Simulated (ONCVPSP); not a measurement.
**An ONCV potential for N, from input to tests**

Do these settings give a usable potential? It is generated, then checked for transferability, scattering, ghosts and hardness.

Method: ONCVPSP 4.0.1.1 (patched build), PBE, scalar-relativistic.

## Step 1: The atom and the settings

The settings as typed:

```json
{"element": "nitrogen (N, Z = 7)", "type": "optimised norm-conserving Vanderbilt (ONCV)", "frozen core": "[He]", "valence charge": "5", "reference configuration": "2s2 2p1.5 (charge +1.5)", "partial waves": "2s: rc 0.70 bohr, ncon 4, nbas 8, qcut 10.1 1/bohr, 2 projectors, debl 1.7 Ha; 2p: rc 2.05 bohr, ncon 4, nbas 7, qcut 7.7 1/bohr, 2 projectors, debl 0.5 Ha", "local potential": "polynomial inside 0.70 bohr (lpopt 5, dvloc0 0 Ha)", "core correction": "Teter function, fcfact 2.75, rcfact 1.55"}
```

An earlier all-electron run gives the scale for the radii.

All-electron outer shells of the reference configuration (PBE, scalar-relativistic, ld1.x):

| shell | level (eV) | outermost node (bohr) | outermost maximum (bohr) |
| --- | --- | --- | --- |
| 1s | -412.15 | – | 0.15 |
| 2s | -40.50 | 0.32 | 0.97 |
| 2p | -28.73 | – | 0.89 |

## Step 2: Generating the potential

Contents of N.dat:

```
# ATOM AND REFERENCE CONFIGURATION
# atsym  z   nc   nv     iexc    psfile
  N 7.00    1    2        4      upf
#
#   n    l    f
    1    0    2.00
    2    0    2.00
    2    1    1.50
#
# PSEUDOPOTENTIAL AND OPTIMIZATION
# lmax
    1
#
#   l,   rc,      ep,       ncon, nbas, qcut
    0    0.70    0.00    4    8   10.10
    1    2.05    0.00    4    7    7.70
#
# LOCAL POTENTIAL
# lloc, lpopt,  rc(5),   dvloc0
    4    5    0.70    0.00
#
# VANDERBILT-KLEINMAN-BYLANDER PROJECTORs
# l, nproj, debl
    0    2    1.70
    1    2    0.50
#
# MODEL CORE CHARGE
# icmod, fcfact, rcfact
    3    2.75    1.55
#
# LOG DERIVATIVE ANALYSIS
# epsh1, epsh2, depsh
   -3.00    5.00    0.02
#
# OUTPUT GRID
# rlmax, drl
    6.00    0.01
#
# TEST CONFIGURATIONS
# ncnf
    4
# nvcnf
#   n    l    f
    2
    2    0    2.00
    2    1    3.00
#
    2
    2    0    2.00
    2    1    2.00
#
    2
    2    0    2.00
    2    1    1.00
#
    2
    2    0    1.00
    2    1    3.00
#
```

Run with:

```sh
$ oncvpsp.x < N.dat > N.out
```

What the program wrote to N.out (without the consistency checks and plot data):

```text
ONCVPSP  (Optimized Norm-Conservinng Vanderbilt PSeudopotential)
scalar-relativistic version 4.0.1.1, modified

#   n    l    f        energy (Ha)
    1    0    2.00    -1.5146347E+01
    2    0    2.00    -1.4883168E+00
    2    1    1.50    -1.0558645E+00

Reference configufation results
  iterations    22
  all-electron total energy (Ha)   -5.35007129D+01

Begin loop to  construct optimized pseudo wave functions
and semi-local pseudopoentials for all angular momenta

   Wellstate for l =  0  n =  3
     eigenvalue =   0.2117
     asymptotic potential =   0.7117
     half-point radius =  2.0430

Calculating optimized projector #   1

 for l=   0

    Fraction of norm inside rc  0.135594
    Optimizing pswf for qcut=  10.11 a_B^-1,  ecut=  51.08 Ha
    Residual kinetic energy error=  1.39D-03 Ha

    Energy error per electron        Cutoff
         Ha          eV             Ha
         0.01000     0.27211       20.13
         0.00100     0.02721       87.91
         0.00010     0.00272      338.28
         0.00001     0.00027      450.63

Calculating optimized projector #   2

 for l=   0

    Fraction of norm inside rc  0.033523
    Optimizing pswf for qcut=  10.11 a_B^-1,  ecut=  51.08 Ha
    Residual kinetic energy error=  7.31D-04 Ha

    Energy error per electron        Cutoff
         Ha          eV             Ha
         0.01000     0.27211       20.41
         0.00100     0.02721       43.21
         0.00010     0.00272      405.44
         0.00001     0.00027      498.27

WARNING wellstate: negative energy specified for n= 3 l=  1
WARNING scattering state with energy  0.25000000
WARNING will be used for the first projector

   Wellstate for l =  1  n =  4
     eigenvalue =   0.2500
     asymptotic potential =   0.7500
     half-point radius =  6.3480

Calculating optimized projector #   1

 for l=   1

    Fraction of norm inside rc  0.909881
    Optimizing pswf for qcut=   7.70 a_B^-1,  ecut=  29.66 Ha
    Residual kinetic energy error=  4.19D-08 Ha

    Energy error per electron        Cutoff
         Ha          eV             Ha
         0.01000     0.27211       14.25
         0.00100     0.02721       18.47
         0.00010     0.00272       21.87
         0.00001     0.00027       24.60

Calculating optimized projector #   2

 for l=   1

    Fraction of norm inside rc  0.090641
    Optimizing pswf for qcut=   7.70 a_B^-1,  ecut=  29.66 Ha
    Residual kinetic energy error=  2.24D-07 Ha

    Energy error per electron        Cutoff
         Ha          eV             Ha
         0.01000     0.27211       12.83
         0.00100     0.02721       18.07
         0.00010     0.00272       22.14
         0.00001     0.00027       25.29

Construct Vanderbilt / Kleinmman-Bylander projectors

B matrix Hermiticity error, ll=   0
   1   2    6.1104E-05

  Orthonormal projector coefficients -5.8135E+01  7.4716E+00

B matrix Hermiticity error, ll=   1
   1   2   -3.2827E-05

  Orthonormal projector coefficients -1.8081E+00 -1.1922E+00

Model core correction analysis
  based on d2Exc/dn_idn_j

d2excae - all-electron derivatives

   -6.891227D-02   -6.223636D-02
   -6.224283D-02   -6.222929D-02

d2excps - pseudofunction derivatives with no core correction

   -6.771931D-02   -6.636545D-02
   -6.636658D-02   -6.584191D-02

rms 2nd derivative error    3.483134E-03

rmatch, rhocmatch    0.4805    4.2406

Teter function model core charge with specified parameters

d2excps - pseudofunction derivatives with core correction

   -6.586255D-02   -6.488219D-02
   -6.488310D-02   -6.430902D-02

rms 2nd derivative error    2.626667E-03

Pseudoatom total energy   -8.665080

Diagnostic tests using Vanderbilt-Kleinman-Bylander pseudopotentials
  1 or more projectors used as specified by nproj input data

   l    rcore       rmatch      e in        delta e   norm test  slope test

   0   0.7004018   0.7216675  -1.4883168   0.0000069   1.0000554   1.0000400
   0   0.7004018   0.7216675   0.2116832   0.0000865   1.0002268   1.0002268

   1   2.0558137   2.1182327  -1.0558645  -0.0000007   1.0000315   1.0000357
   1   2.0558137   2.1182327   0.2500000   0.0000065   1.0000513   1.0000513

 Testing for bound ghosts
   n   l    E NL Schr. Eq   E Basis Diag.   E Cutoff

       0                      -11.576252    528.89  WARNING - GHOST(-)
   1   0       -1.488310       -1.260222    528.89

   2   1       -1.055865       -1.055848     52.81

 Testing for highly-localized positive-energy ghosts
       l    <radius>/rc     E Basis Diag.   E Cutoff

Test configuration 0

   n   l     f        eae           eps        diff
   1   0  2.0000  -15.14634743
   2   0  2.0000   -1.48831679   -1.48830986    6.94D-06
   2   1  1.5000   -1.05586449   -1.05586522   -7.27D-07

    Total energies and differences
      AE_ref= -5.35007129D+01  AE_tst= -5.35007129D+01  dif=  0.00D+00
      PS_ref= -8.66507963D+00  PS_tst= -8.66507963D+00  dif=  1.24D-14
      PSP excitation error= -1.24D-14

Test configuration 1

   n   l     f        eae           eps        diff
   1   0  2.0000  -14.13822183
   2   0  2.0000   -0.68290674   -0.68096537    1.94D-03
   2   1  3.0000   -0.26054783   -0.26505474   -4.51D-03

    Total energies and differences
      AE_ref= -5.35007129D+01  AE_tst= -5.44530351D+01  dif= -9.52D-01
      PS_ref= -8.66507963D+00  PS_tst= -9.62402006D+00  dif= -9.59D-01
      PSP excitation error=  6.62D-03

Test configuration 2

   n   l     f        eae           eps        diff
   1   0  2.0000  -14.76144207
   2   0  2.0000   -1.19296401   -1.19392682   -9.63D-04
   2   1  2.0000   -0.76027961   -0.76482033   -4.54D-03

    Total energies and differences
      AE_ref= -5.35007129D+01  AE_tst= -5.39535657D+01  dif= -4.53D-01
      PS_ref= -8.66507963D+00  PS_tst= -9.11924681D+00  dif= -4.54D-01
      PSP excitation error=  1.31D-03

Test configuration 3

   n   l     f        eae           eps        diff
   1   0  2.0000  -15.57681778
   2   0  2.0000   -1.80659260   -1.80300902    3.58D-03
   2   1  1.0000   -1.37852229   -1.36938319    9.14D-03

    Total energies and differences
      AE_ref= -5.35007129D+01  AE_tst= -5.28932188D+01  dif=  6.07D-01
      PS_ref= -8.66507963D+00  PS_tst= -8.05963758D+00  dif=  6.05D-01
      PSP excitation error=  2.05D-03

Test configuration 4

   n   l     f        eae           eps        diff
   1   0  2.0000  -14.76836705
   2   0  1.0000   -1.19709704   -1.20259689   -5.50D-03
   2   1  3.0000   -0.76390853   -0.77344378   -9.54D-03

    Total energies and differences
      AE_ref= -5.35007129D+01  AE_tst= -5.35206244D+01  dif= -1.99D-02
      PS_ref= -8.66507963D+00  PS_tst= -8.69011507D+00  dif= -2.50D-02
      PSP excitation error=  5.12D-03
```

Wall time 3.5 s (1 thread of Neoverse-N1, shared host).

The projector energies used in the p channel were -1.056, 0.250 Ha; the program set a typed value aside.

Partial waves on a coarse radial grid (AE all-electron, PS pseudo):

| r (bohr) | 2s AE | 2s PS |
| --- | --- | --- |
| 0.103 | -0.4180 | 0.0794 |
| 0.205 | -0.3054 | 0.1724 |
| 0.308 | -0.0268 | 0.2838 |
| 0.410 | 0.2637 | 0.4199 |
| 0.513 | 0.5137 | 0.5610 |
| 0.615 | 0.7024 | 0.7055 |
| 0.718 | 0.8333 | 0.8333 |
| 0.820 | 0.9100 | 0.9099 |
| 0.923 | 0.9439 | 0.9438 |
| 1.025 | 0.9438 | 0.9438 |
| 1.128 | 0.9189 | 0.9189 |
| 1.230 | 0.8770 | 0.8770 |
| 1.332 | 0.8241 | 0.8241 |
| 1.435 | 0.7641 | 0.7641 |
| 1.538 | 0.7012 | 0.7012 |
| 1.640 | 0.6386 | 0.6386 |
| 1.743 | 0.5770 | 0.5770 |
| 1.845 | 0.5188 | 0.5188 |
| 1.948 | 0.4636 | 0.4636 |
| 2.050 | 0.4130 | 0.4130 |
| 2.153 | 0.3661 | 0.3661 |
| 2.255 | 0.3239 | 0.3239 |
| 2.358 | 0.2854 | 0.2854 |
| 2.460 | 0.2511 | 0.2511 |
| 2.562 | 0.2204 | 0.2204 |
| 2.665 | 0.1928 | 0.1927 |

Densities times 4π (e/bohr³); a dash where the program caps the true core:

| r (bohr) | pseudo valence | true core | model core |
| --- | --- | --- | --- |
| 0.103 | 1.34 | – | 10.98 |
| 0.308 | 2.79 | – | 6.728 |
| 0.513 | 4.361 | 2.819 | 2.404 |
| 0.718 | 4.761 | 0.2196 | 0.433 |
| 0.923 | 3.649 | 0.01805 | 0.02529 |
| 1.128 | 2.281 | 0.00153 | 1.198e-05 |
| 1.332 | 1.295 | 0.0001343 | 0.0001295 |
| 1.538 | 0.7015 | 1.171e-05 | 3.961e-06 |
| 1.743 | 0.3767 | 1.059e-06 | 4.375e-06 |
| 1.948 | 0.2014 | 1e-07 | 7.995e-07 |
| 2.153 | 0.1072 | 0 | 2.279e-07 |
| 2.358 | 0.05691 | 0 | 0 |
| 2.562 | 0.03027 | 0 | 0 |

## Step 3: Transferability, from the output's test configurations

The tests as a table, with energies relative to 2s2 2p1.5.

| valence configuration | charge | ΔE all-electron (eV) | error AE − PS (meV) |
| --- | --- | --- | --- |
| 2s2 2p3 | 0 | -25.914 | +180 |
| 2s2 2p2 | +1 | -12.323 | +36 |
| 2s2 2p1 | +2 | 16.531 | +56 |
| 2s1 2p3 | +1 | -0.542 | +139 |

## Step 4: Logarithmic derivatives

Taken from the files of the generation run. The phase is arctan(r·R′/R) of the radial function R, unwrapped, with energies in Ha. A pole is an energy at which the radial function vanishes at the test radius. The pseudo phase is shifted by a multiple of π to meet the all-electron one at the reference energy. Levels narrower than the energy grid can be missing from the poles. The last column is the largest difference on the grid between −0.5 and +0.5 Ha.

| channel | radius (bohr) | reference (Ha) | poles AE | poles PS | window around the reference with phases within 0.05 rad (Ha) | largest difference near zero (rad) |
| --- | --- | --- | --- | --- | --- | --- |
| s | 0.71 | -1.49 | none | none | the whole range | 0.000 |
| p | 2.08 | -1.06 | -0.83, 2.82 | -0.83, 2.80 | below 4.7 | 0.000 |

Phases (rad) along the scan:

| E (Ha) | p AE | p PS | s AE | s PS |
| --- | --- | --- | --- | --- |
| -2.98 | 1.271 | 1.270 | 0.305 | 0.305 |
| -2.54 | 1.217 | 1.217 | 0.193 | 0.194 |
| -2.10 | 1.121 | 1.121 | 0.073 | 0.073 |
| -1.66 | 0.863 | 0.863 | -0.053 | -0.053 |
| -1.22 | -0.662 | -0.662 | -0.181 | -0.181 |
| -0.78 | -1.612 | -1.613 | -0.308 | -0.308 |
| -0.34 | -1.901 | -1.901 | -0.429 | -0.429 |
| 0.10 | -2.311 | -2.311 | -0.542 | -0.542 |
| 0.54 | -3.374 | -3.374 | -0.646 | -0.646 |
| 0.98 | -4.179 | -4.180 | -0.739 | -0.739 |
| 1.42 | -4.445 | -4.446 | -0.822 | -0.822 |
| 1.86 | -4.569 | -4.570 | -0.895 | -0.895 |
| 2.30 | -4.645 | -4.647 | -0.960 | -0.960 |
| 2.74 | -4.702 | -4.705 | -1.018 | -1.017 |
| 3.18 | -4.754 | -4.757 | -1.069 | -1.068 |
| 3.62 | -4.809 | -4.815 | -1.114 | -1.113 |
| 4.06 | -4.883 | -4.894 | -1.154 | -1.153 |
| 4.50 | -5.011 | -5.038 | -1.190 | -1.190 |
| 4.94 | -5.359 | -5.467 | -1.223 | -1.222 |

## Step 5: Plane-wave cutoff and ghosts

From the same output: the cutoffs (Ha) at which the residual kinetic energy of the hardest occupied pseudo-wave falls to 1 and 0.1 mHa per electron are 88 Ha and 338 Ha.

The program's own ghost test: GHOST(-) flagged for s at -315.0 eV; no localised positive-energy state flagged.

Cutoff (Ha) at which the first wave of each channel reaches a given error (Ha per electron):

| error | s | p |
| --- | --- | --- |
| 1.0e-02 | 20.1 | 14.2 |
| 3.2e-03 | 25.9 | 16.4 |
| 1.0e-03 | 87.9 | 18.5 |
| 3.2e-04 | 288.6 | 20.2 |
| 1.0e-04 | 338.3 | 21.9 |
| 3.2e-05 | 369.1 | 23.3 |
| 1.0e-05 | 450.6 | 24.6 |

## Step 6: What came out

| quantity | value |
| --- | --- |
| cutoffs for 1 and 0.1 mHa per electron, occupied waves | 88 Ha and 338 Ha |
| bound ghosts | s at -315.01 eV |
| GHOST(+) flags | none at low energy |
| largest test error (AE − PS) | +180 meV, for 2s2 2p3 |
| largest phase difference near zero energy, channels read | 0.000 rad |
| rms error of d²Exc/dn², without and with the model core | 3.48 and 2.63 mHa |
| projector energies reset by the program | p: -1.056, 0.250 Ha |

**Reading.** It has a bound ghost (s), a state that the atom doesn't have, and that rules the file out. The worst unpolarised test, 2s2 2p3, is off by 180 meV on 25.9 eV; by total energies transferability rates as poor. The potential is very hard: the looser tolerance needs 88 Ha. The tighter tolerance needs 338 Ha, and converged work needs a cutoff nearer that. At the looser tolerance the 2s wave is the slowest; 2p needs 18 Ha. Near zero energy the phases of the channels with partial waves agree within 0.001 rad.
